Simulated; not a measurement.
# TaH: one candidate structure, part 2 of 2

Aim: relax TaH from this start, caesium chloride type (Pm-3m, No. 221), and see where it ends.

DFT PBE, scalar-relativistic, plane waves, PAW.

### Step 4. Relaxing cell and atoms

The input, input.yaml:

```yaml
crystal:
  lattice:
    - [2.7729126917, 0.0, 0.0]
    - [0.0, 2.7729126917, 0.0]
    - [0.0, 0.0, 2.7729126917]
  atoms:
    - { symbol: Ta, position: [0.0, 0.0, 0.0] }
    - { symbol: H, position: [0.5, 0.5, 0.5] }
basis:
  ecutwfc: 420
kpoints:
  mp_grid: { grid: [20, 20, 20] }
hamiltonian:
  xc: pbe
scf:
  occupations: { method: gaussian, width: 0.1 }
output:
  forces: true
  stress: true
  eigenvalues: true
relax:
  adjacent_minimum: "off"
  f_tol: 0.01
  max_steps: 80
  cell: { stress_tol: 0.05 }
```

On the command line:

```bash
dft run input.yaml --threads 1 --pin off --max-ram 2560MiB --backend cpu --events-out ev --progress --plain --runs-dir out
```

The program printed:

```text
Warning: RAYON_NUM_THREADS=1 ignored (pool sized by the plan → 1); use --threads N
Engine: dft, x86_64-unknown-linux-gnu
Pseudopotentials: kind: paw
Pseudopotential: Ta, paw, valence charge 13, recommended cutoff 420 eV (normal), Ta.paw
Pseudopotential: H, paw, valence charge 1, recommended cutoff 420 eV (normal), H.paw
Functional definition: PBE
  parameter kappa = 0.804
  parameter beta = 0.06672455060314922
  exchange = pbe_x(kappa = kappa, mu = beta*pi^2/3)
  correlation = pbe_c(beta = beta)
Crystal: 2 atoms, lattice volume = 21.321 Å³
Basis set: ecut = 420 eV, 437 PW (Γ), exchange–correlation on 40×40×40 points (8 copies of the dense FFT grid, shifted against one another)
Bands: 11, of which v1, the nominal top of the filled ones, is band 7 counted from 1 (6 counted from 0)
Symmetry: 48 space group operations
Space group: Pm-3m (ITA 221), of the structure as read, at distance tolerance 2.8e-5 Å
k-points: 286 of 8000
Non-local potential: Ta, projectors of the file, l = 0: 3, l = 1: 2, l = 2: 2, l = 3: 1
Non-local potential: H, projectors of the file, l = 0: 2, l = 1: 1
PAW form: soft (Blöchl's): semilocal exchange-correlation on the pseudo side does not see the compensation charge
PAW one-centre angular grid: Ta, 590 points (default); XC on 64 Gauss nodes
PAW one-centre angular grid: H, 110 points (default); XC on 64 Gauss nodes
Initial density: superposition of atomic densities (neutral atoms: chi_scale 0, normalization atom), corrected by the library's trained network
Initial wavefunctions: pseudopotential atomic-orbital guess
Functional: x = pbe(κ = 0.804, μ = 0.2195149727645171), c = pbe(β = 0.06672455060314922)
SCF iter   1: F=—  HF=-9946.882515 eV  |F-HF|=—  |Δ(HF+E_count)|=         —  Δρ=2.75e-3  dr2=6.67e-4  ethr=1.77e-3  ⟨swp⟩=5.2  Hψ=17370  notcnv=0
preconditioner: auto → none  [metal: Δε(μ)=0.009 eV  Ē_g=7.213 eV  σ=0.100 eV  W_gap=0.05  n_scr=6 (ndim 8)  ℏωp=19.7 eV  f_vac=0.000  D(μ)=0.98/eV (n_scr^D=6)  sad-step TF]
SCF iter   2: F=—  HF=-9946.883292 eV  |F-HF|=—  |Δ(HF+E_count)|=   7.77e-4  Δρ=1.79e-3  dr2=3.05e-4  ethr=4.76e-6  ⟨swp⟩=2.4  Hψ=6663  notcnv=0
SCF iter   3: F=—  HF=-9946.883581 eV  |F-HF|=—  |Δ(HF+E_count)|=   2.90e-4  Δρ=5.83e-4  dr2=5.94e-5  ethr=2.18e-6  ⟨swp⟩=2.8  Hψ=5189  notcnv=0
SCF iter   4: F=—  HF=-9946.883570 eV  |F-HF|=—  |Δ(HF+E_count)|=   1.15e-5  Δρ=2.21e-4  dr2=5.01e-6  ethr=4.25e-7  ⟨swp⟩=1.8  Hψ=3520  notcnv=0
SCF iter   5: F=—  HF=-9946.883570 eV  |F-HF|=—  |Δ(HF+E_count)|=   1.43e-7  Δρ=4.28e-5  dr2=3.30e-7  ethr=3.58e-8  ⟨swp⟩=2.7  Hψ=5215  notcnv=0
SCF iter   6: F=-9946.883570 eV  HF=-9946.883570 eV  |F-HF|=6.26e-8  |Δ(HF+E_count)|=   8.55e-8  Δρ=2.65e-5  dr2=9.74e-8  ethr=7.14e-10  ⟨swp⟩=5.7  Hψ=14621  notcnv=0
SCF 1 converged in 6 iterations: F = -9946.883570 eV  dr2 = 9.74e-8
relax step   1: F+E_penalty+E_count = -9946.88356995 eV  Δ(F+E_penalty+E_count) = +0.000e0 eV  max|allowed force component| = 1.003e-30 eV/Å  Δτ_max = 0.0000 Å  P = +1.335 GPa  Ω = 21.321 Å³  (6 SCF iters, dr2 threshold 1.00e-7 eV, accepted)
Crystal: 2 atoms, lattice volume = 21.806 Å³
Initial density: handed on by an earlier stage of this run
Initial wavefunctions: those handed on with the density
iter 1 solved again at ethr=7.83e-7 eV; its pass at ethr=3.10e-3 eV (dr2=1.10e-4 eV) is discarded
SCF iter   1: F=—  HF=-9946.881373 eV  |F-HF|=—  |Δ(HF+E_count)|=         —  Δρ=8.32e-4  dr2=7.53e-5  ethr=7.83e-7  ⟨swp⟩=2.6  Hψ=22448  notcnv=0
preconditioner: auto → none  [metal: Δε(μ)=0.013 eV  Ē_g=7.055 eV  σ=0.100 eV  W_gap=0.08  n_scr=6 (ndim 8)  ℏωp=19.5 eV  f_vac=0.000  D(μ)=1.01/eV (n_scr^D=6)]
SCF iter   2: F=—  HF=-9946.881410 eV  |F-HF|=—  |Δ(HF+E_count)|=   3.60e-5  Δρ=4.07e-4  dr2=1.44e-5  ethr=5.38e-7  ⟨swp⟩=1.6  Hψ=3441  notcnv=0
SCF iter   3: F=—  HF=-9946.881420 eV  |F-HF|=—  |Δ(HF+E_count)|=   1.03e-5  Δρ=7.31e-5  dr2=1.52e-6  ethr=1.03e-7  ⟨swp⟩=1.5  Hψ=3470  notcnv=0
SCF iter   4: F=-9946.881419 eV  HF=-9946.881419 eV  |F-HF|=3.42e-9  |Δ(HF+E_count)|=   3.53e-7  Δρ=8.13e-6  dr2=6.52e-9  ethr=1.43e-9  ⟨swp⟩=3.0  Hψ=12567  notcnv=0
SCF 2 converged in 4 iterations: F = -9946.881419 eV  dr2 = 6.52e-9
relax step   2: F+E_penalty+E_count = -9946.88141950 eV  Δ(F+E_penalty+E_count) = +2.150e-3 eV  max|allowed force component| = 4.930e-32 eV/Å  Δτ_max = 0.0000 Å  P = -2.452 GPa  Ω = 21.806 Å³  energy of the carried Pulay correction = -3.549e-4 eV  (4 SCF iters, dr2 threshold 2.00e-7 eV, rejected (line search))
Crystal: 2 atoms, lattice volume = 21.490 Å³
iter 1 solved again at ethr=4.24e-7 eV; its pass at ethr=3.10e-3 eV (dr2=5.94e-5 eV) is discarded
SCF iter   1: F=—  HF=-9946.884105 eV  |F-HF|=—  |Δ(HF+E_count)|=         —  Δρ=5.37e-4  dr2=3.06e-5  ethr=4.24e-7  ⟨swp⟩=2.5  Hψ=21332  notcnv=0
preconditioner: auto → none  [metal: Δε(μ)=0.015 eV  Ē_g=7.154 eV  σ=0.100 eV  W_gap=0.09  n_scr=6 (ndim 8)  ℏωp=19.6 eV  f_vac=0.000  D(μ)=0.99/eV (n_scr^D=6)]
SCF iter   2: F=—  HF=-9946.884124 eV  |F-HF|=—  |Δ(HF+E_count)|=   1.93e-5  Δρ=2.61e-4  dr2=5.85e-6  ethr=2.19e-7  ⟨swp⟩=1.4  Hψ=3394  notcnv=0
SCF iter   3: F=—  HF=-9946.884128 eV  |F-HF|=—  |Δ(HF+E_count)|=   4.04e-6  Δρ=4.48e-5  dr2=5.64e-7  ethr=4.18e-8  ⟨swp⟩=1.3  Hψ=3308  notcnv=0
SCF iter   4: F=—  HF=-9946.884128 eV  |F-HF|=—  |Δ(HF+E_count)|=   9.31e-8  Δρ=5.24e-6  dr2=2.78e-9  ethr=4.03e-9  ⟨swp⟩=2.4  Hψ=4779  notcnv=0
SCF iter   5: F=—  HF=-9946.884128 eV  |F-HF|=—  |Δ(HF+E_count)|=   1.86e-9  Δρ=6.27e-7  dr2=4.06e-11  ethr=1.99e-11  ⟨swp⟩=2.2  Hψ=4880  notcnv=0
SCF iter   6: F=-9946.884128 eV  HF=-9946.884128 eV  |F-HF|=3.64e-12  |Δ(HF+E_count)|=  5.46e-12  Δρ=4.57e-8  dr2=2.02e-13  ethr=1.00e-12  ⟨swp⟩=5.2  Hψ=11489  notcnv=0
SCF 3 converged in 6 iterations: F = -9946.884128 eV  dr2 = 2.02e-13
relax step   3: F+E_penalty+E_count = -9946.88412833 eV  Δ(F+E_penalty+E_count) = -5.584e-4 eV  max|allowed force component| = 5.136e-32 eV/Å  Δτ_max = 0.0000 Å  P = -0.028 GPa  Ω = 21.490 Å³  energy of the carried Pulay correction = -1.242e-4 eV  (6 SCF iters, accepted)
Initial wavefunctions: pseudopotential atomic-orbital guess (no wavefunctions were taken with the density)
iter 1 solved again at ethr=1.14e-7 eV; its pass at ethr=3.10e-3 eV (dr2=1.59e-5 eV) is discarded
SCF iter   1: F=—  HF=-9946.884228 eV  |F-HF|=—  |Δ(HF+E_count)|=         —  Δρ=1.87e-4  dr2=1.61e-7  ethr=1.14e-7  ⟨swp⟩=3.0  Hψ=25642  notcnv=0
preconditioner: auto → none  [metal: Δε(μ)=0.016 eV  Ē_g=7.155 eV  σ=0.100 eV  W_gap=0.09  n_scr=6 (ndim 8)  ℏωp=19.6 eV  f_vac=0.000  D(μ)=0.99/eV (n_scr^D=6)]
SCF iter   2: F=—  HF=-9946.884253 eV  |F-HF|=—  |Δ(HF+E_count)|=   2.44e-5  Δρ=9.35e-5  dr2=4.03e-8  ethr=1.15e-9  ⟨swp⟩=1.9  Hψ=4090  notcnv=0
SCF iter   3: F=—  HF=-9946.884257 eV  |F-HF|=—  |Δ(HF+E_count)|=   4.25e-6  Δρ=1.08e-6  dr2=2.81e-10  ethr=2.88e-10  ⟨swp⟩=1.0  Hψ=3172  notcnv=0
SCF iter   4: F=-9946.884257 eV  HF=-9946.884257 eV  |F-HF|=1.27e-11  |Δ(HF+E_count)|=  1.27e-10  Δρ=3.52e-7  dr2=1.14e-11  ethr=1.00e-12  ⟨swp⟩=6.5  Hψ=14389  notcnv=0
SCF 4 converged in 4 iterations: F = -9946.884257 eV  dr2 = 1.14e-11
relax step   4: F+E_penalty+E_count = -9946.88425709 eV  Δ(F+E_penalty+E_count) = -1.288e-4 eV  max|allowed force component| = 7.601e-32 eV/Å  Δτ_max = 0.0000 Å  P = -0.023 GPa  Ω = 21.490 Å³  stress off target by 2.31e-2 GPa  SCF on the basis re-selected at this cell (its energy is not comparable with the rows above)  (4 SCF iters)
basis re-selected at this cell: Δ(F+E_penalty+E_count) = -1.288e-4 eV, ΔP = +0.005 GPa vs the last step (what re-selecting the basis moved, of the pressure what is left beyond the Pulay correction that the steps carried, after the strain that the cell walked since its last selection, with what the two solves' SCF thresholds leave and, on support functions, any second-order correction that the steps lacked; it is no measure of the basis error at this ecutwfc). This SCF's stress stands 2.31e-2 GPa from its target on what of the cell is left free (relax.cell.stress_tol is 5.00e-2 GPa) and its largest allowed force component is 7.60e-32 eV/Å (relax.f_tol is 1.00e-2 eV/Å): within both
SCF converged after 4 iterations
Free energy (F): -9946.884257 eV
Harris-Foulkes:  -9946.884257 eV  (|F-HF|=1.27e-11)
Internal energy: -9946.879317 eV  (E = F + TS)
E sigma→0 (E₀):  -9946.881787 eV
Entropy (-TS):   -0.004940 eV (-2.470 meV/atom)
Fermi energy:    17.235400 eV
--- Per-component energies (eV) ---
  E_band       = -126.552682
  E_kinetic    = 379.302663
  E_local      = -637.549243  (includes V_loc(G=0)·N_el)
  E_nonlocal   = 17.067527
  E_hartree    = 221.889604
  E_xc         = -227.183159
  E_vxc        = -215.421410  (∫ρ·V_xc dr)
  E_paw        = -8397.301993  (= ΣΔE_a)
  E_vpaw       = -113.730548  (= ΣTr[D̂ρ^β])
  E_aug_tail   = -0.000798  (compensation charges beyond the density's cutoff)
  E_ewald      = -1303.103919
  E_smearing   = -0.004940  (= −TS)
  E_closure    = 0.000000  (closes the sum)
  Σ components = -9946.884257   (vs F -9946.884257, Δ=0.00e0)
--- Forces (eV/Å), atoms counted from 1 ---
  atom   1  Ta     0.00000000    -0.00000000    -0.00000000
  atom   2  H     -0.00000000     0.00000000     0.00000000
  max |Σ_I F_I| component: 7.81e-32 eV/Å
--- Stress (GPa, compression-positive) ---
       -0.023128      -0.000000      -0.000000
       -0.000000      -0.023128      -0.000000
       -0.000000      -0.000000      -0.023128
  P = ⅓ Tr σ = -0.0231 GPa (-0.231 kbar)
--- Band table (eV; the first three rows and the last of 286) ---
  k-point 0: bands = ["-50.9687", "-17.0326", "-17.0326", "-17.0326", "6.3265", "13.7454", "13.7454", "22.0978", "22.0978", "22.0978", "24.3488"]
  k-point 1: bands = ["-50.9669", "-17.0611", "-17.0302", "-17.0302", "6.3936", "13.7667", "13.8120", "21.9355", "21.9355", "22.1077", "24.0518"]
  k-point 2: bands = ["-50.9617", "-17.1432", "-17.0234", "-17.0234", "6.5913", "13.8292", "13.9971", "21.5104", "21.5104", "22.1363", "23.3675"]
  k-point 285: bands = ["-50.7528", "-17.8170", "-17.8170", "-17.8170", "13.5035", "13.5035", "13.5035", "14.1261", "24.8817", "24.8817", "26.6763"]
--- Relaxed structure (3 steps of the walk, 2 accepted, 1 SCFs on fresh bases) ---
  F+E_penalty+E_count = -9946.88425709 eV   max|allowed force component| = 7.601e-32 eV/Å   (the final SCF, on the basis selected at the relaxed cell)
  cell:  # Å, volume = 21.4895 Å³
    - [2.7801967906729583, -3.209883240645393e-35, 1.2839532962581572e-34]
    - [9.62964972193618e-35, 2.7801967906729583, 0.0]
    - [0.0, 0.0, 2.7801967906729583]
  atoms:
    - { symbol: Ta, position: [-2.3030389067407378e-48, 1.6450277905290986e-48, -6.580111162116395e-49] }
    - { symbol: H, position: [0.5, 0.5, 0.5] }
```

Run time: 28 s. Hardware: 1 thread of Intel Xeon Platinum 8259CL at 2.50GHz (Skylake/Cascade Lake), shared host; peak memory 0.42 GiB.

Relaxation path:

```csv
step,E - E(step 1) (eV/cell),largest force component (eV/Å),pressure (GPa),volume (Å³)
1,0.0000,0.0000,1.34,21.32
2,0.0022,0.0000,-2.45,21.81
3,-0.0006,0.0000,-0.03,21.49
4,-0.0007,0.0000,-0.02,21.49
```

Step 1 is the start. Step 4 repeats the geometry before it on a plane-wave basis chosen anew for that cell, so its energy need not be comparable with the rows above. Step 2 was tried and not accepted.

|  | before | after | change |
| --- | --- | --- | --- |
| a (Å) | 2.773 | 2.780 | +0.3 % |
| b (Å) | 2.773 | 2.780 | +0.3 % |
| c (Å) | 2.773 | 2.780 | +0.3 % |
| volume (Å³/atom) | 10.66 | 10.74 | +0.8 % |
| shortest distance (Å) | 2.401 | 2.408 | +0.3 % |
| space group (0.01 Å) | Pm-3m | Pm-3m | same |

Forces and stress were held to the start's 48 operations: a distortion of lower symmetry was not tested.

### Step 5. Results

The summary covers parts 1 to 2. Changes of volume or cell count from the first structure of part 1.

Formation energies count from the elements, computed with the same settings in runs not shown here.

```
                          quantity                                                                      value
                              cell  a = 2.780 Å, b = 2.780 Å, c = 2.780 Å, α = 90.00°, β = 90.00°, γ = 90.00°
                       space group                                                            Pm-3m (No. 221)
                            volume                                                              10.74 Å³/atom
                   gap on the mesh                                                               none (metal)
formation energy from the elements                                                             +0.620 eV/atom
```

The space group stayed Pm-3m, and from the first guess the volume went from 11.68 to 10.74 Å³/atom. The formation energy of +0.62 eV/atom is positive, so the elements lie lower than this structure; another structure of the compound can lie lower. The runs treat Ta without spin-orbit coupling.
